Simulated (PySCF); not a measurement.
# C₃H₂F₄Si: core binding energies at several levels of theory, part 2 of 4

PySCF 2.14.0. Atoms count from 0. The steps go on from the part before.

### Step 4. Core holes by ΔSCF: PBE0, X2C

The job: settings as JSON, then the geometry in Å.

```
{"job": {"kind": "xps", "xc": "PBE0"}, "charge": 0, "multiplicity": 1}
C      2.629613    -0.193686     0.197975
C      1.486628     0.221524     0.207168
Si    -0.228389     0.811931     0.235471
F     -0.428735     2.014941    -0.826814
C     -1.377912    -0.622855    -0.331027
F     -2.657753    -0.227405    -0.370437
F     -1.300273    -1.647277     0.531601
F     -1.060365    -1.087658    -1.542881
H      3.641466    -0.560926     0.188283
H     -0.653497     1.270714     1.576261
```

Method: delta-SCF UKS PBE0, pcX-2 on the ionised atom, pcseg-1 elsewhere, spin-free X2C.

Standard output:

```text
ground state, core basis on atom 0 (C), 157 functions
  cycle   1  E = -804.42135220  |g| = 9.15e-01
  cycle   2  E = -804.24474901  |g| = 1.40e+00
  cycle   3  E = -804.57642586  |g| = 8.86e-02
  cycle   4  E = -804.57720185  |g| = 6.22e-02
  cycle   5  E = -804.57792820  |g| = 2.54e-02
  cycle   6  E = -804.57808561  |g| = 6.04e-03
  cycle   7  E = -804.57809410  |g| = 1.63e-03
  cycle   8  E = -804.57809292  |g| = 1.71e-04
  E(ground) = -804.57733968 Eh
hole in C 1s of atom 0
  cycle   1  E = -793.30920272  |g| = 1.51e+00
  cycle   2  E = -792.37190472  |g| = 1.88e+00
  cycle   3  E = -793.74347980  |g| = 5.23e-01
  cycle   4  E = -793.83396419  |g| = 2.91e-01
  cycle   5  E = -793.87124239  |g| = 8.37e-02
  cycle   6  E = -793.87489494  |g| = 2.32e-02
  cycle   7  E = -793.87520825  |g| = 1.01e-02
  cycle   8  E = -793.87535729  |g| = 6.29e-03
  cycle   9  E = -793.87549174  |g| = 3.53e-03
  cycle  10  E = -793.87555146  |g| = 1.54e-03
  cycle  11  E = -793.87555393  |g| = 6.85e-04
  cycle  12  E = -793.87555417  |g| = 1.34e-04
  E(ion) = -793.87482447 Eh   <S^2> = 0.8154   hole on atom = 1.000   binding energy = 291.230 eV
ground state, core basis on atom 1 (C), 157 functions
  cycle   1  E = -804.57973255  |g| = 6.26e-02
  cycle   2  E = -804.57902890  |g| = 5.83e-02
  cycle   3  E = -804.57937525  |g| = 4.52e-02
  cycle   4  E = -804.57989975  |g| = 1.25e-03
  cycle   5  E = -804.57989917  |g| = 2.26e-04
  E(ground) = -804.57896681 Eh
hole in C 1s of atom 1
  cycle   1  E = -793.33236248  |g| = 1.51e+00
  cycle   2  E = -792.61858414  |g| = 1.82e+00
  cycle   3  E = -793.67723094  |g| = 6.97e-01
  cycle   4  E = -793.86322229  |g| = 2.33e-01
  cycle   5  E = -793.89193520  |g| = 3.41e-02
  cycle   6  E = -793.89263758  |g| = 1.44e-02
  cycle   7  E = -793.89280078  |g| = 7.34e-03
  cycle   8  E = -793.89291764  |g| = 4.44e-03
  cycle   9  E = -793.89300898  |g| = 2.46e-03
  cycle  10  E = -793.89302377  |g| = 1.02e-03
  cycle  11  E = -793.89302449  |g| = 4.17e-04
  E(ion) = -793.89217134 Eh   <S^2> = 0.8043   hole on atom = 1.000   binding energy = 290.803 eV
ground state, core basis on atom 2 (Si), 168 functions
  cycle   1  E = -804.65098396  |g| = 2.11e-01
  cycle   2  E = -804.65113474  |g| = 3.67e-02
  cycle   3  E = -804.65118848  |g| = 2.70e-02
  cycle   4  E = -804.65130898  |g| = 9.47e-03
  cycle   5  E = -804.65132954  |g| = 2.33e-03
  cycle   6  E = -804.65132979  |g| = 3.58e-04
  E(ground) = -804.65055173 Eh
hole in Si 1s of atom 2
  cycle   1  E = -735.71627859  |g| = 4.38e+00
  cycle   2  E = -735.83785166  |g| = 2.04e+00
  cycle   3  E = -736.12408888  |g| = 1.12e+00
  cycle   4  E = -736.63654704  |g| = 5.31e-01
  cycle   5  E = -736.76556311  |g| = 1.68e-01
  cycle   6  E = -736.77911053  |g| = 4.49e-02
  cycle   7  E = -736.77975905  |g| = 1.48e-02
  cycle   8  E = -736.77985739  |g| = 2.96e-03
  cycle   9  E = -736.77986009  |g| = 1.25e-03
  cycle  10  E = -736.77986106  |g| = 3.14e-04
  E(ion) = -736.77908393 Eh   <S^2> = 0.7517   hole on atom = 1.000   binding energy = 1846.877 eV
hole in Si 2p of atom 2
  cycle   1  E = -800.32999519  |g| = 1.23e+00
  cycle   2  E = -800.15100477  |g| = 1.13e+00
  cycle   3  E = -800.47398509  |g| = 5.79e-01
  cycle   4  E = -800.63315662  |g| = 1.66e-01
  cycle   5  E = -800.64478056  |g| = 6.38e-02
  cycle   6  E = -800.64658971  |g| = 1.86e-02
  cycle   7  E = -800.64672734  |g| = 4.37e-03
  cycle   8  E = -800.64673593  |g| = 9.11e-04
  cycle   9  E = -800.64673607  |g| = 5.43e-04
  cycle  10  E = -800.64673667  |g| = 1.71e-04
  E(ion) = -800.64594991 Eh   <S^2> = 0.7521   hole on atom = 1.002   binding energy = 108.971 eV
  2p3/2 = 108.719 eV   2p1/2 = 109.337 eV
ground state, core basis on atom 3 (F), 157 functions
  cycle   1  E = -804.62712962  |g| = 1.11e-01
  cycle   2  E = -804.62696970  |g| = 4.95e-02
  cycle   3  E = -804.62696837  |g| = 4.95e-02
  cycle   4  E = -804.62732138  |g| = 6.01e-03
  cycle   5  E = -804.62732913  |g| = 1.99e-03
  cycle   6  E = -804.62732844  |g| = 1.81e-04
  E(ground) = -804.62692434 Eh
hole in F 1s of atom 3
  cycle   1  E = -778.29009381  |g| = 2.60e+00
  cycle   2  E = -778.40273695  |g| = 1.99e+00
  cycle   3  E = -779.14901548  |g| = 3.33e-01
  cycle   4  E = -779.11129844  |g| = 3.89e-01
  cycle   5  E = -779.19516915  |g| = 4.67e-02
  cycle   6  E = -779.19617524  |g| = 1.62e-02
  cycle   7  E = -779.19627451  |g| = 5.01e-03
  cycle   8  E = -779.19628298  |g| = 9.60e-04
  cycle   9  E = -779.19628448  |g| = 2.76e-04
  E(ion) = -779.19622808 Eh   <S^2> = 0.7551   hole on atom = 1.000   binding energy = 692.004 eV
ground state, core basis on atom 4 (C), 157 functions
  cycle   1  E = -804.58662648  |g| = 1.12e-01
  cycle   2  E = -804.58480725  |g| = 1.43e-01
  cycle   3  E = -804.58807439  |g| = 1.64e-02
  cycle   4  E = -804.58806974  |g| = 1.46e-02
  cycle   5  E = -804.58812490  |g| = 1.57e-03
  cycle   6  E = -804.58812563  |g| = 3.01e-04
  E(ground) = -804.58724860 Eh
hole in C 1s of atom 4
  cycle   1  E = -793.12499169  |g| = 1.51e+00
  cycle   2  E = -785.78931887  |g| = 3.34e+00
  cycle   3  E = -793.26837692  |g| = 8.26e-01
  cycle   4  E = -793.61395639  |g| = 3.56e-01
  cycle   5  E = -793.65064534  |g| = 1.84e-01
  cycle   6  E = -793.66097350  |g| = 4.92e-02
  cycle   7  E = -793.66187498  |g| = 1.68e-02
  cycle   8  E = -793.66195542  |g| = 7.88e-03
  cycle   9  E = -793.66197935  |g| = 3.88e-03
  cycle  10  E = -793.66198672  |g| = 1.33e-03
  cycle  11  E = -793.66198831  |g| = 4.21e-04
  E(ion) = -793.66107933 Eh   <S^2> = 0.7658   hole on atom = 1.000   binding energy = 297.316 eV
ground state, core basis on atom 5 (F), 157 functions
  cycle   1  E = -804.62549269  |g| = 1.12e-01
  cycle   2  E = -804.62526780  |g| = 5.60e-02
  cycle   3  E = -804.62537967  |g| = 4.91e-02
  cycle   4  E = -804.62571892  |g| = 4.72e-03
  cycle   5  E = -804.62572402  |g| = 1.70e-03
  cycle   6  E = -804.62572433  |g| = 3.40e-04
  E(ground) = -804.62493589 Eh
hole in F 1s of atom 5
  cycle   1  E = -778.25547226  |g| = 2.60e+00
  cycle   2  E = -778.15434311  |g| = 2.13e+00
  cycle   3  E = -779.07142478  |g| = 4.71e-01
  cycle   4  E = -779.10358923  |g| = 3.60e-01
  cycle   5  E = -779.15018034  |g| = 7.91e-02
  cycle   6  E = -779.15259015  |g| = 4.17e-02
  cycle   7  E = -779.15340912  |g| = 6.83e-03
  cycle   8  E = -779.15343174  |g| = 1.54e-03
  cycle   9  E = -779.15343288  |g| = 5.23e-04
  cycle  10  E = -779.15343304  |g| = 3.03e-04
  E(ion) = -779.15275378 Eh   <S^2> = 0.7557   hole on atom = 1.000   binding energy = 693.133 eV
```

Run time: 71 s. Hardware: 1 thread of Arm Neoverse V1, shared host; peak memory 0.7 GiB.

Binding energies by hole, beside the orbital energy of the ground state; the difference holds orbital relaxation and, for a density functional, its self-interaction error:

| hole | stands for | environment | ΔSCF (eV; 2p as the shell's mean) | −ε (eV) | ⟨S²⟩ |
| --- | --- | --- | --- | --- | --- |
| C1s on C0 | C0 | terminal alkyne carbon | 291.23 | 279.7 | 0.815 |
| C1s on C1 | C1 | alkyne carbon | 290.80 | 279.1 | 0.804 |
| Si1s on Si2 | Si2 | silicon bonded to 2 C, F, H | 1846.88 | 1808.8 | 0.752 |
| Si2p on Si2 | Si2 | silicon bonded to 2 C, F, H | 108.92 | 101.6 | 0.752 |
| F1s on F3 | F3 | fluorine bonded to Si | 692.00 | 674.9 | 0.755 |
| C1s on C4 | C4 | CF3 carbon | 297.32 | 285.0 | 0.766 |
| F1s on F5 | F5, F6, F7 | fluorine of a CF3 group | 693.13 | 675.8 | 0.756 |

Each hole run stands for the others of its class of like atoms.

With the spin-orbit splitting: Si2 2p3/2 108.72, 2p1/2 109.34 eV. The table gives each 2p level as the mean over the whole 2p shell (two parts 2p3/2, one part 2p1/2), which differs a little from the single hole in the log.

### Step 5. Core holes by ΔSCF: PBE, X2C

The job, as its differences from that of step 4:

```diff
@@ -1,2 +1,2 @@
-{"job": {"kind": "xps", "xc": "PBE0"}, "charge": 0, "multiplicity": 1}
+{"job": {"kind": "xps", "xc": "PBE"}, "charge": 0, "multiplicity": 1}
 C      2.629613    -0.193686     0.197975
```

Level: delta-SCF UKS PBE, pcX-2 on the ionised atom, pcseg-1 elsewhere, spin-free X2C.

Standard output:

```text
ground state, core basis on atom 0 (C), 157 functions
  cycle   1  E = -804.40526897  |g| = 9.24e-01
  cycle   2  E = -803.93920248  |g| = 1.89e+00
  cycle   3  E = -804.55835067  |g| = 1.71e-01
  cycle   4  E = -804.56132773  |g| = 1.25e-01
  cycle   5  E = -804.56378722  |g| = 6.75e-02
  cycle   6  E = -804.56491407  |g| = 1.52e-02
  cycle   7  E = -804.56496567  |g| = 4.20e-03
  cycle   8  E = -804.56496885  |g| = 6.58e-04
  cycle   9  E = -804.56496920  |g| = 2.95e-04
  E(ground) = -804.56399064 Eh
hole in C 1s of atom 0
  cycle   1  E = -793.31461288  |g| = 1.52e+00
  cycle   2  E = -787.83727470  |g| = 2.96e+00
  cycle   3  E = -793.16632776  |g| = 1.19e+00
  cycle   4  E = -793.46215062  |g| = 9.20e-01
  cycle   5  E = -793.82218575  |g| = 3.63e-01
  cycle   6  E = -793.87002288  |g| = 1.41e-01
  cycle   7  E = -793.88103184  |g| = 5.52e-02
  cycle   8  E = -793.88221051  |g| = 1.41e-02
  cycle   9  E = -793.88230664  |g| = 5.99e-03
  cycle  10  E = -793.88232433  |g| = 3.32e-03
  cycle  11  E = -793.88233095  |g| = 1.14e-03
  cycle  12  E = -793.88233256  |g| = 5.71e-04
  cycle  13  E = -793.88233242  |g| = 5.01e-04
  cycle  14  E = -793.88233270  |g| = 8.58e-05
  E(ion) = -793.88139995 Eh   <S^2> = 0.7867   hole on atom = 1.000   binding energy = 290.688 eV
ground state, core basis on atom 1 (C), 157 functions
  cycle   1  E = -804.56635726  |g| = 7.83e-02
  cycle   2  E = -804.56341698  |g| = 1.11e-01
  cycle   3  E = -804.56488180  |g| = 8.10e-02
  cycle   4  E = -804.56660518  |g| = 7.78e-03
  cycle   5  E = -804.56662125  |g| = 1.10e-03
  cycle   6  E = -804.56662042  |g| = 3.99e-04
  E(ground) = -804.56540002 Eh
hole in C 1s of atom 1
  cycle   1  E = -793.33484616  |g| = 1.52e+00
  cycle   2  E = -787.64060778  |g| = 3.13e+00
  cycle   3  E = -793.15618584  |g| = 1.17e+00
  cycle   4  E = -793.61670638  |g| = 7.91e-01
  cycle   5  E = -793.83364819  |g| = 3.68e-01
  cycle   6  E = -793.88188562  |g| = 1.55e-01
  cycle   7  E = -793.89566914  |g| = 5.24e-02
  cycle   8  E = -793.89679721  |g| = 1.81e-02
  cycle   9  E = -793.89696503  |g| = 6.38e-03
  cycle  10  E = -793.89698102  |g| = 3.13e-03
  cycle  11  E = -793.89698671  |g| = 9.26e-04
  cycle  12  E = -793.89698794  |g| = 7.89e-04
  cycle  13  E = -793.89698849  |g| = 3.90e-04
  E(ion) = -793.89589220 Eh   <S^2> = 0.7819   hole on atom = 1.000   binding energy = 290.332 eV
ground state, core basis on atom 2 (Si), 168 functions
  cycle   1  E = -804.63784427  |g| = 2.70e-01
  cycle   2  E = -804.63786528  |g| = 5.66e-02
  cycle   3  E = -804.63784805  |g| = 4.85e-02
  cycle   4  E = -804.63827253  |g| = 1.29e-02
  cycle   5  E = -804.63830058  |g| = 4.94e-03
  cycle   6  E = -804.63830484  |g| = 1.65e-03
  cycle   7  E = -804.63830526  |g| = 3.00e-04
  E(ground) = -804.63733572 Eh
hole in Si 1s of atom 2
  cycle   1  E = -735.74428412  |g| = 4.42e+00
  cycle   2  E = -734.66269567  |g| = 2.74e+00
  cycle   3  E = -734.48641792  |g| = 1.94e+00
  cycle   4  E = -736.54922500  |g| = 6.89e-01
  cycle   5  E = -736.55497162  |g| = 7.01e-01
  cycle   6  E = -736.80250493  |g| = 1.80e-01
  cycle   7  E = -736.81732985  |g| = 5.34e-02
  cycle   8  E = -736.81845314  |g| = 2.23e-02
  cycle   9  E = -736.81863140  |g| = 9.22e-03
  cycle  10  E = -736.81866760  |g| = 2.96e-03
  cycle  11  E = -736.81867099  |g| = 1.24e-03
  cycle  12  E = -736.81867067  |g| = 2.72e-04
  E(ion) = -736.81770517 Eh   <S^2> = 0.7513   hole on atom = 1.000   binding energy = 1845.466 eV
hole in Si 2p of atom 2
  cycle   1  E = -800.33334227  |g| = 1.24e+00
  cycle   2  E = -799.41271301  |g| = 1.67e+00
  cycle   3  E = -800.22108153  |g| = 8.85e-01
  cycle   4  E = -800.58015470  |g| = 3.84e-01
  cycle   5  E = -800.63928140  |g| = 1.71e-01
  cycle   6  E = -800.65297136  |g| = 5.44e-02
  cycle   7  E = -800.65424072  |g| = 1.60e-02
  cycle   8  E = -800.65434301  |g| = 3.86e-03
  cycle   9  E = -800.65434907  |g| = 1.87e-03
  cycle  10  E = -800.65434992  |g| = 6.26e-04
  cycle  11  E = -800.65434980  |g| = 1.43e-04
  E(ion) = -800.65337203 Eh   <S^2> = 0.7515   hole on atom = 1.002   binding energy = 108.409 eV
  2p3/2 = 108.145 eV   2p1/2 = 108.772 eV
ground state, core basis on atom 3 (F), 157 functions
  cycle   1  E = -804.61296361  |g| = 1.39e-01
  cycle   2  E = -804.61220901  |g| = 8.14e-02
  cycle   3  E = -804.61159191  |g| = 1.00e-01
  cycle   4  E = -804.61307468  |g| = 2.68e-02
  cycle   5  E = -804.61325157  |g| = 5.38e-03
  cycle   6  E = -804.61325975  |g| = 7.25e-04
  cycle   7  E = -804.61326063  |g| = 2.51e-04
  E(ground) = -804.61274845 Eh
hole in F 1s of atom 3
  cycle   1  E = -778.28324071  |g| = 2.62e+00
  cycle   2  E = -777.78001826  |g| = 2.43e+00
  cycle   3  E = -778.89888178  |g| = 7.48e-01
  cycle   4  E = -778.78039182  |g| = 8.12e-01
  cycle   5  E = -779.17251909  |g| = 2.01e-01
  cycle   6  E = -779.19110678  |g| = 8.52e-02
  cycle   7  E = -779.19395119  |g| = 3.45e-02
  cycle   8  E = -779.19440426  |g| = 7.33e-03
  cycle   9  E = -779.19442411  |g| = 2.99e-03
  cycle  10  E = -779.19442901  |g| = 1.05e-03
  cycle  11  E = -779.19442969  |g| = 3.44e-04
  E(ion) = -779.19440028 Eh   <S^2> = 0.7541   hole on atom = 1.000   binding energy = 691.668 eV
ground state, core basis on atom 4 (C), 157 functions
  cycle   1  E = -804.57210487  |g| = 1.21e-01
  cycle   2  E = -804.56727400  |g| = 1.95e-01
  cycle   3  E = -804.57343925  |g| = 3.38e-02
  cycle   4  E = -804.57314811  |g| = 4.45e-02
  cycle   5  E = -804.57367015  |g| = 3.96e-03
  cycle   6  E = -804.57367541  |g| = 1.34e-03
  cycle   7  E = -804.57367321  |g| = 3.32e-04
  E(ground) = -804.57253637 Eh
hole in C 1s of atom 4
  cycle   1  E = -793.13685563  |g| = 1.52e+00
  cycle   2  E = -784.28216972  |g| = 3.84e+00
  cycle   3  E = -792.72489522  |g| = 1.34e+00
  cycle   4  E = -793.59339764  |g| = 4.99e-01
  cycle   5  E = -793.60742068  |g| = 4.55e-01
  cycle   6  E = -793.66496603  |g| = 1.80e-01
  cycle   7  E = -793.67601251  |g| = 5.16e-02
  cycle   8  E = -793.67694327  |g| = 3.16e-02
  cycle   9  E = -793.67743077  |g| = 7.94e-03
  cycle  10  E = -793.67746106  |g| = 1.21e-03
  cycle  11  E = -793.67746355  |g| = 4.36e-04
  E(ion) = -793.67627813 Eh   <S^2> = 0.7623   hole on atom = 1.000   binding energy = 296.502 eV
ground state, core basis on atom 5 (F), 157 functions
  cycle   1  E = -804.61160254  |g| = 1.41e-01
  cycle   2  E = -804.61063209  |g| = 9.34e-02
  cycle   3  E = -804.61055836  |g| = 9.47e-02
  cycle   4  E = -804.61182556  |g| = 2.07e-02
  cycle   5  E = -804.61193166  |g| = 3.90e-03
  cycle   6  E = -804.61193363  |g| = 1.27e-03
  cycle   7  E = -804.61193522  |g| = 1.89e-04
  E(ground) = -804.61088564 Eh
hole in F 1s of atom 5
  cycle   1  E = -778.25088292  |g| = 2.61e+00
  cycle   2  E = -775.99081899  |g| = 2.85e+00
  cycle   3  E = -776.66915101  |g| = 1.79e+00
  cycle   4  E = -779.01593454  |g| = 5.14e-01
  cycle   5  E = -778.87894599  |g| = 7.07e-01
  cycle   6  E = -779.12722387  |g| = 2.30e-01
  cycle   7  E = -779.15195257  |g| = 6.63e-02
  cycle   8  E = -779.15360827  |g| = 2.49e-02
  cycle   9  E = -779.15380881  |g| = 7.96e-03
  cycle  10  E = -779.15383608  |g| = 2.54e-03
  cycle  11  E = -779.15383902  |g| = 1.29e-03
  cycle  12  E = -779.15383929  |g| = 2.15e-04
  E(ion) = -779.15295626 Eh   <S^2> = 0.7546   hole on atom = 1.000   binding energy = 692.746 eV
```

Run time: 30 s. Hardware: 1 thread of Arm Neoverse V1, shared host; peak memory 0.56 GiB.

The holes in one table. −ε is the ground-state orbital energy:

| hole | stands for | environment | ΔSCF (eV; 2p as the shell's mean) | −ε (eV) | ⟨S²⟩ |
| --- | --- | --- | --- | --- | --- |
| C1s on C0 | C0 | terminal alkyne carbon | 290.69 | 270.2 | 0.787 |
| C1s on C1 | C1 | alkyne carbon | 290.33 | 269.7 | 0.782 |
| Si1s on Si2 | Si2 | silicon bonded to 2 C, F, H | 1845.47 | 1785.4 | 0.751 |
| Si2p on Si2 | Si2 | silicon bonded to 2 C, F, H | 108.35 | 95.9 | 0.751 |
| F1s on F3 | F3 | fluorine bonded to Si | 691.67 | 660.8 | 0.754 |
| C1s on C4 | C4 | CF3 carbon | 296.50 | 275.4 | 0.762 |
| F1s on F5 | F5, F6, F7 | fluorine of a CF3 group | 692.75 | 661.7 | 0.755 |

Each hole run stands for the others of its class of like atoms.

With the spin-orbit splitting: Si2 2p3/2 108.15, 2p1/2 108.77 eV. The table gives each 2p level as the mean over the whole 2p shell (two parts 2p3/2, one part 2p1/2), which differs a little from the single hole in the log.

[end of part 2 of 4]
